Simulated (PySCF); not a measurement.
**CH6BO2P (SMILES COB(O)P) at M06-2X/6-31G(d) (spherical functions)**

Aim: the vertical ionisation energy of CH6BO2P at M06-2X/6-31G* (spherical functions), from 2 runs. 

The calculation is run with PySCF 2.14.0.

## 1. The molecule

CH6BO2P: 11 atoms, total charge 0, spin state singlet. As SMILES, `COB(O)P`. The coordinates come from a GFN2-xTB relaxation. This is one conformer, not always the lowest.

Bond lengths: C1–O2 1.413 Å, O2–B3 1.350 Å, B3–O4 1.347 Å, B3–P5 1.916 Å, C1–H6 1.089 Å, C1–H7 1.094 Å, C1–H8 1.094 Å, O4–H9 0.959 Å, P5–H10 1.380 Å, P5–H11 1.380 Å. Some angles: C1–O2–B3 124.6°, O2–B3–O4 126.5°, O2–B3–P5 115.4°, O4–B3–P5 118.0°, O2–C1–H6 107.2°, O2–C1–H7 110.7°, O2–C1–H8 111.1°, B3–O4–H9 118.0°, B3–P5–H10 96.3°, B3–P5–H11 96.1°.

## 2. A single-point energy at M06-2X/6-31G(d) (spherical functions)

job.py reads:

```python
from pyscf import gto, dft

mol = gto.Mole()
mol.atom = [
    ('C', (-0.806980, 0.329010, 1.553040)),
    ('O', (0.312560, 0.080510, 0.727360)),
    ('B', (0.280440, 0.064740, -0.622220)),
    ('O', (-0.801110, 0.266920, -1.399910)),
    ('P', (1.976610, -0.165150, -1.482720)),
    ('H', (-0.478860, 0.208340, 2.584710)),
    ('H', (-1.175760, 1.348610, 1.408990)),
    ('H', (-1.613530, -0.380800, 1.346400)),
    ('H', (-1.637280, 0.455120, -0.969370)),
    ('H', (1.530370, -1.014380, -2.474600)),
    ('H', (2.413540, -1.192930, -0.671680)),
]
mol.basis = '6-31g*'
mol.max_memory = 1860
mol.verbose = 3
mol.build()

mf = dft.RKS(mol)
mf.xc = 'm06-2x'
mf.conv_tol = 1e-10
mf.grids.level = 4
mf.kernel()
if not mf.converged:
    mf = mf.newton().run(mf.mo_coeff, mf.mo_occ)

e_final = mf.e_tot
print('Final energy', e_final)
```

Launch:

```console
$ OMP_NUM_THREADS=1 python job.py
```

Log:

```text
converged SCF energy = -558.304206394459
Final energy -558.3042063944588
```

It took 35 s on 1 thread of Arm Neoverse V1, shared host; peak memory 0.48 GiB.

## 3. The doublet cation, same level

job.py reads:

```python
from pyscf import gto, dft

mol = gto.Mole()
mol.atom = '''
C     -1.524971     0.621739     2.934820
O      0.590653     0.152142     1.374511
B      0.529955     0.122341    -1.175825
O     -1.513878     0.504406    -2.645446
P      3.735252    -0.312088    -2.801935
H     -0.904914     0.393706     4.884394
H     -2.221864     2.548504     2.662605
H     -3.049130    -0.719608     2.544327
H     -3.094011     0.860052    -1.831844
H      2.891980    -1.916900    -4.676316
H      4.560930    -2.254311    -1.269291
'''
mol.basis = '6-31g*'
mol.unit = 'bohr'
mol.verbose = 3
mol.charge = 1
mol.max_memory = 1860
mol.spin = 1
mol.build()

mf = dft.UKS(mol)
mf.xc = 'm06-2x'
mf.grids.level = 4
mf.conv_tol = 1e-10
mf.kernel()
if not mf.converged:
    mf = mf.newton().run(mf.mo_coeff, mf.mo_occ)

e_tot = mf.e_tot
print('Final energy', e_tot)
```

Launch:

```console
$ OMP_NUM_THREADS=1 python job.py
```

Log:

```text
converged SCF energy = -557.964473107267  <S^2> = 0.75357895  2S+1 = 2.0035758
Final energy -557.9644731072668
```

Run time: 88 s. Hardware: 1 thread of Arm Neoverse V1, shared host; peak memory 0.51 GiB.

## 4. Outcome

Level: M06-2X/6-31G* (spherical functions).

| quantity | value |
| --- | --- |
| singlet CH6BO2P: total energy | -558.30421 Eh |
| singlet CH6BO2P: dipole moment | 4.07 D |
| singlet CH6BO2P: HOMO energy | -7.89 eV |
| singlet CH6BO2P: LUMO energy | 2.16 eV |
| singlet CH6BO2P: HOMO–LUMO gap | 10.05 eV |
| doublet cation: total energy | -557.96447 Eh |
| doublet cation: HOMO energy (highest over α and β) | -15.01 eV |
| doublet cation: LUMO energy (lowest over α and β) | -10.40 eV |
| doublet cation: ⟨S²⟩ | 0.754 |
| vertical ionisation energy (to the doublet cation) | 9.245 eV |

What this shows: Removing an electron at fixed nuclei costs 9.24 eV (892 kJ/mol). −ε(HOMO) before ionisation, 7.89 eV, is 1.35 eV below this ionisation energy.
